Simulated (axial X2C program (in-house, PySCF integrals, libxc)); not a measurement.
# Nb₂: bond curves with and without spin–orbit coupling

Aim: find the lowest determinant of Nb₂, scan the bond at several levels and fit the constants, once spin-free and once with spin–orbit coupling.

Program: an in-house X2C program for linear molecules on PySCF integrals. Level of theory: all-electron X2C, Nb dyall-cv3z. These are calculated values, not measurements.

**1. Set-up**

task.json reads:

```json
{"zs": [41, 41], "q": 0, "bas": ["dyall-cv3z", "dyall-cv3z"], "levels": ["PBE0", "HF", "TPSS", "B97-3", "PBEsol"], "cc": true, "r0": 2.94, "thr": -2.0, "nmax": 140}
```

Keys: zs atomic numbers; q charge; bas basis sets; levels methods (HF also brings MP2); cc coupled cluster on or off; r0 starting distance in Å; thr threshold in hartree for freezing inner shells (an s shell follows its p shell); nmax most natural virtual spinors.

Launch:

```
$ python so2c.py task.json out
```

Spin-free means the one-electron spin-free X2C Hamiltonian; two-component (2c) means X2C with spin–orbit coupling and atomic mean-field two-electron Coulomb and Gaunt terms. Basis: Nb dyall-cv3z contracted to [11s12p9d5f3g]; Gaussian nuclei, density fitting. Masses: Nb 92.906 u.

Notation: σ, π±, δ± give the projection m of an orbital's angular momentum (0, ±1, ±2), α and β its spin, Λ and M_S the sums; ω is the projection of a spinor's total angular momentum and Ω the sum. Logs are in hartree.

The results follow Hamiltonian by Hamiltonian and level by level.

**2. Search for the lowest determinant**

PBE0 moves the distance from 2.940 Å to 2.035 Å and compares determinants there.

Spin-free determinants:

```json
{"ΔE (eV)": "0.00", "state": "M_S = 1, Λ = 0", "open shells": "beyond closed shells: δ+α, δ-α"}
{"ΔE (eV)": "0.39", "state": "M_S = 0, Λ = 0", "open shells": "beyond closed shells: δ+β, δ-α"}
{"ΔE (eV)": "0.39", "state": "M_S = 0, Λ = 4", "open shells": "beyond closed shells: δ+α, δ+β"}
{"ΔE (eV)": "0.59", "state": "M_S = 1, Λ = 2", "open shells": "beyond closed shells: σα, δ+α, δ+β, δ-α"}
{"ΔE (eV)": "0.68", "state": "M_S = 0, Λ = 2", "open shells": "beyond closed shells: σβ, δ+α, δ+β, δ-α"}
{"ΔE (eV)": "0.79", "state": "M_S = 2, Λ = 0", "open shells": "beyond closed shells: 2 × σα, δ+α, δ-α"}
{"ΔE (eV)": "1.15", "state": "M_S = 2, Λ = 2", "open shells": "beyond closed shells: σα, 2 × δ+α, δ-α"}
```

Two-component determinants:

```json
{"ΔE (eV)": "0.00", "state": "Ω = 1", "open shells": "excess of +ω over −ω: ω = -3/2, ω = 5/2"}
{"ΔE (eV)": "0.29", "state": "Ω = 0", "open shells": "closed shell"}
{"ΔE (eV)": "0.39", "state": "Ω = 4", "open shells": "excess of +ω over −ω: ω = 3/2, ω = 5/2"}
{"ΔE (eV)": "0.48", "state": "Ω = 0", "open shells": "closed shell"}
{"ΔE (eV)": "0.54", "state": "Ω = 3", "open shells": "excess of +ω over −ω: ω = 1/2, ω = 5/2"}
{"ΔE (eV)": "0.63", "state": "Ω = 2", "open shells": "excess of +ω over −ω: ω = -1/2, ω = 5/2"}
{"ΔE (eV)": "0.64", "state": "Ω = 1", "open shells": "excess of +ω over −ω: ω = -1/2, ω = 3/2"}
```

**3. PBE0, spin-free**

State followed: M_S = 1, Λ = 0 (beyond closed shells: δ+α, δ-α). The scan is laid around 2.035 Å, a first estimate of the minimum, and this SCF restarts from the orbitals of the search.

Output at 2.035 Å:

```text
spin-free X2C-1e  PBE0
basis functions 308  fitting functions 1404  grid points 5794
iter        total energy     max residual
   1      -7638.273565324     2.82e-06
   2      -7638.273565325     1.64e-06
converged
one-electron -11416.37167927  Coulomb 3580.25504837  exact exchange -58.84476816  xc functional -180.43594590  nuclear repulsion 437.12377963
```

Along the bond, energies from the lowest point:

```tsv
R (Å)	E (eV)	HOMO (eV)	LUMO (eV)	iterations
1.770	2.2513	-3.95	-2.97	14
1.852	0.9282	-4.09	-2.63	13
1.913	0.3701	-4.20	-2.41	14
1.974	0.0827	-4.31	-2.23	13
2.035	0.0000	-4.42	-2.08	2
2.106	0.0953	-4.52	-2.03	14
2.178	0.3414	-4.58	-2.09	14
2.269	0.8097	-4.46	-2.18	14
2.381	1.5284	-4.25	-2.29	18
2.544	2.7117	-3.99	-2.44	19
2.768	not converged	n/a	n/a	130
3.053	not converged	n/a	n/a	130
```

Outer orbitals at the reference distance:

```tsv
symmetry	occupied	ε (eV)	atomic character
σα	yes	-34.26	93% Nb p
σβ	yes	-34.12	93% Nb p
π+α	yes	-6.42	95% Nb d
π-α	yes	-6.42	95% Nb d
σα	yes	-5.97	61% Nb d, 28% Nb s, 9% Nb p
π-β	yes	-5.94	96% Nb d
π+β	yes	-5.94	96% Nb d
σβ	yes	-5.29	74% Nb d, 16% Nb s, 9% Nb p
δ-α	yes	-4.96	95% Nb d
δ+α	yes	-4.96	95% Nb d
σα	yes	-4.67	64% Nb s, 31% Nb d
σβ	yes	-4.42	78% Nb s, 17% Nb d
δ-β	no	-2.08	95% Nb d
δ+β	no	-2.08	95% Nb d
σα	no	-1.98	71% Nb p, 22% Nb s, 5% Nb d
σβ	no	-1.80	77% Nb p, 21% Nb s
```

PBE0 fields in the half plane through the axis: z from -2.4 to 4.2 Å across, distance from the axis 0.15 to 2.25 Å upwards; Nb lies at z = 0 and Nb at z = 2.035 Å; the ELF is damped to zero where the density is low.

log10 density (e/bohr³). Ten even steps from '0' (-3.83 ) to '9' (1.63 ):
```
00001111222222221111000
00111122222222222211110
01112222333333332222111
11222333333443333322211
11223344444444444433221
12233455655555565543322
12334566766556676544322
12334568986566897654332
```

ELF. Ten even steps from ' ' (0.01 ) to '@' (0.76 ):
```
            ....--++##%%%%##++--....          
    ............::++##@@@@##==::............  
..::::::....  ....--##@@%%**--..    ....::::::
--====--::..  ....::++%%##==::........::--====
++**++--::..::------==****--------::::::==++**
**##**==----**@@@@##++++++++%%@@%%++----++**##
##%%##++==**@@%%--##%%++++@@++--@@@@++==++##%%
%%%%##++++##@@==**==@@++**%%%%##::@@##++**##%%
```

Re = 2.034 Å, ωe = 491 cm⁻¹, ωexe = 0.676 cm⁻¹, Be = 0.08768 cm⁻¹, De = 3.29 eV.

**4. HF, spin-free**

Output at 2.035 Å:

```text
spin-free X2C-1e  HF
basis functions 308  fitting functions 1404  grid points 5794
iter        total energy     max residual
   1      -7634.371923892     2.80e-01
   2      -7634.406509185     6.94e-03
   3      -7634.408270345     4.13e-03
   4      -7634.408943165     1.97e-03
   5      -7634.409156018     1.48e-03
   6      -7634.409274617     9.28e-04
   7      -7634.409362658     4.01e-04
   8      -7634.409389982     4.06e-04
   9      -7634.409397355     2.50e-04
  10      -7634.409403071     7.73e-05
  11      -7634.409403538     1.57e-05
  12      -7634.409403577     8.85e-06
  13      -7634.409403586     4.13e-06
  14      -7634.409403591     3.95e-06
  15      -7634.409403592     4.56e-06
  16      -7634.409403588     1.91e-06
  17      -7634.409403587     5.07e-07
converged
one-electron -11412.44982735  Coulomb 3576.31886419  exact exchange -235.40222006  xc functional 0.00000000  nuclear repulsion 437.12377963
```

Re = 1.986 Å, ωe = 539 cm⁻¹, ωexe = 0.564 cm⁻¹, Be = 0.092 cm⁻¹, De = -4.04 eV.

**5. TPSS, spin-free**

The SCF at the reference distance of 2.035 Å:

```text
spin-free X2C-1e  TPSS
basis functions 308  fitting functions 1404  grid points 5794
iter        total energy     max residual
   1      -7638.654654267     2.96e-02
   2      -7638.657371218     5.47e-03
   3      -7638.657403377     3.06e-03
   4      -7638.657580112     1.76e-03
   5      -7638.657649086     1.18e-03
   6      -7638.657626932     1.78e-03
   7      -7638.657669342     7.00e-05
   8      -7638.657669536     1.23e-05
   9      -7638.657669543     4.19e-06
  10      -7638.657669544     4.04e-07
converged
one-electron -11415.89553798  Coulomb 3579.74459371  exact exchange 0.00000000  xc functional -239.63050491  nuclear repulsion 437.12377963
```

Re = 2.075 Å, ωe = 455 cm⁻¹, ωexe = 0.686 cm⁻¹, Be = 0.08427 cm⁻¹, De = 4.63 eV.

**6. B97-3, spin-free**

The SCF at the reference distance of 2.035 Å:

```text
spin-free X2C-1e  B97-3
basis functions 308  fitting functions 1404  grid points 5794
iter        total energy     max residual
   1      -7638.341257695     4.11e-02
   2      -7638.341933794     2.35e-03
   3      -7638.341936720     1.39e-03
   4      -7638.341974126     3.28e-04
   5      -7638.341977723     1.74e-04
   6      -7638.341972273     6.83e-04
   7      -7638.341978480     1.97e-05
   8      -7638.341978503     6.56e-06
   9      -7638.341978508     1.37e-06
  10      -7638.341978509     3.33e-07
converged
one-electron -11416.62026070  Coulomb 3580.51653992  exact exchange -63.38857789  xc functional -175.97345947  nuclear repulsion 437.12377963
```

Re = 2.035 Å, ωe = 490 cm⁻¹, ωexe = 0.695 cm⁻¹, Be = 0.08764 cm⁻¹, De = 4.41 eV.

**7. PBEsol, spin-free**

The SCF at the reference distance of 2.035 Å:

```text
spin-free X2C-1e  PBEsol
basis functions 308  fitting functions 1404  grid points 5794
iter        total energy     max residual
   1      -7633.875369269     1.16e-01
   2      -7633.882110458     4.14e-03
   3      -7633.882194499     2.81e-03
   4      -7633.882402494     1.38e-03
   5      -7633.882406689     1.58e-03
   6      -7633.882413480     1.44e-03
   7      -7633.882440919     9.91e-05
   8      -7633.882441332     8.37e-06
   9      -7633.882441335     3.67e-06
  10      -7633.882441336     4.83e-07
converged
one-electron -11416.27603407  Coulomb 3580.10344575  exact exchange 0.00000000  xc functional -234.83363265  nuclear repulsion 437.12377963
```

Re = 2.059 Å, ωe = 466 cm⁻¹, ωexe = 0.714 cm⁻¹, Be = 0.0856 cm⁻¹, De = 5.34 eV.

**8. Correlated methods, spin-free**

Correlated methods: 26 electrons correlated (frozen shells, counted by type: Nb 3 s, 2 p, 1 d), 390 virtual spinors in MP2, 140 natural virtuals in coupled cluster.

Output of the correlated part at 2.035 Å:

```text
correlated 26  virtual 390  natural virtual 140  E(MP2) -1.179986983  MP2 remainder -0.067852299
iter   CCSD correlation   residual
   1     -0.699043611   1.18e+00
   2     -0.896415525   1.10e+00
   3     -0.895124997   1.31e-01
   4     -0.890159519   4.24e-02
   5     -0.891234226   1.83e-02
   6     -0.892517434   1.06e-02
   7     -0.892526903   2.22e-03
   8     -0.892427380   1.24e-03
   9     -0.892442982   3.83e-04
  10     -0.892435133   1.60e-04
  11     -0.892440799   6.30e-05
  12     -0.892439396   2.48e-05
  13     -0.892439941   1.20e-05
  14     -0.892440011   5.37e-06
  15     -0.892439855   2.66e-06
  16     -0.892439968   1.29e-06
  17     -0.892439895   5.63e-07
  18     -0.892439917   2.55e-07
  19     -0.892439899   1.30e-07
(T) -0.073033131  T1 0.0427  D1 0.1149  max T2 0.094
```

T1 in the output is the amplitude norm over the root of the electron number; divide by √2 for the Lee–Taylor value.

MP2: No constants are quoted: the lowest point is the long end of the scan.

CCSD: Re = 2.043 Å, ωe = 486 cm⁻¹, ωexe = 0.678 cm⁻¹, Be = 0.08697 cm⁻¹, De = 3.35 eV. T1 at Re = 0.030 (Lee–Taylor, the printed value over √2).

CCSD(T): Re = 2.076 Å, ωe = 451 cm⁻¹, ωexe = 0.661 cm⁻¹, Be = 0.08422 cm⁻¹, De = 4.78 eV. T1 at Re = 0.032 (Lee–Taylor, the printed value over √2).

**9. A higher determinant, spin-free**

State: M_S = 0, Λ = 0 (beyond closed shells: δ+β, δ-α).

Output at the reference distance:

```text
spin-free X2C-1e  PBE0
basis functions 308  fitting functions 1404  grid points 5794
iter        total energy     max residual
   1      -7638.259353281     3.21e-06
   2      -7638.259353282     2.39e-06
converged
one-electron -11416.26371273  Coulomb 3580.14281743  exact exchange -58.84077101  xc functional -180.42146660  nuclear repulsion 437.12377963
```

```tsv
R (Å)	E above the lowest PBE0 point (eV)
1.770	2.666
1.852	1.331
1.913	0.767
1.974	0.474
2.035	0.387
2.106	0.478
2.178	0.722
2.269	1.190
2.381	1.909
```

Re = 2.036 Å, ωe = 491 cm⁻¹, ωexe = 0.669 cm⁻¹, Be = 0.08756 cm⁻¹. ⟨S²⟩ = 1.00 against 0.00 for a pure state, so this determinant mixes spins. Te = 0.39 eV.

State: M_S = 0, Λ = 4 (beyond closed shells: δ+α, δ+β).

Output at the reference distance:

```text
spin-free X2C-1e  PBE0
basis functions 308  fitting functions 1404  grid points 5794
iter        total energy     max residual
   1      -7638.259353279     8.42e-06
   2      -7638.259353280     1.04e-05
converged
one-electron -11416.26416821  Coulomb 3580.14331159  exact exchange -58.84078007  xc functional -180.42149621  nuclear repulsion 437.12377963
```

```tsv
R (Å)	E above the lowest PBE0 point (eV)
1.770	2.666
1.852	1.331
1.913	0.767
1.974	0.474
2.035	0.387
2.106	0.478
2.178	0.722
2.269	1.190
2.381	1.909
```

Re = 2.036 Å, ωe = 491 cm⁻¹, ωexe = 0.669 cm⁻¹, Be = 0.08756 cm⁻¹. Te = 0.39 eV.

**10. The spin-free curves together**

Energy (eV) of the followed determinant, spin-free, from each level's lowest point:

```tsv
R (Å)	PBE0	HF	MP2	CCSD	CCSD(T)	TPSS	B97-3	PBEsol
1.770	2.251	1.664	5.398	n/a	n/a	2.739	2.268	2.530
1.852	0.928	0.553	3.471	1.008	1.257	1.259	0.935	1.116
1.913	0.370	0.145	2.461	0.419	0.588	0.589	0.374	0.493
1.974	0.083	0.000	1.721	0.105	0.197	0.196	0.084	0.143
2.035	0.000	0.052	1.179	0.000	0.016	0.014	0.000	0.000
2.106	0.095	0.297	0.717	0.073	0.000	0.000	0.094	0.027
2.178	0.341	0.689	0.369	0.300	0.139	0.143	0.338	0.207
2.269	0.810	1.345	0.000	0.747	0.475	0.487	0.802	0.590
2.381	1.528	n/a	n/a	n/a	n/a	1.064	1.513	1.205
2.544	2.712	n/a	n/a	n/a	n/a	2.055	2.681	2.236
2.768	n/a	n/a	n/a	n/a	n/a	3.388	n/a	3.688
3.053	n/a	n/a	n/a	n/a	n/a	3.907	n/a	4.327
```

(Part 1 of 2 ends here.)

Cost: 18 timed runs behind this (inputs of 2 atoms; 2 unconverged or failed) lasted 5.4 s to 8.5 min of wall time each (median 27 s), on 2 threads of Arm Neoverse V2. The hosts were shared with other jobs.
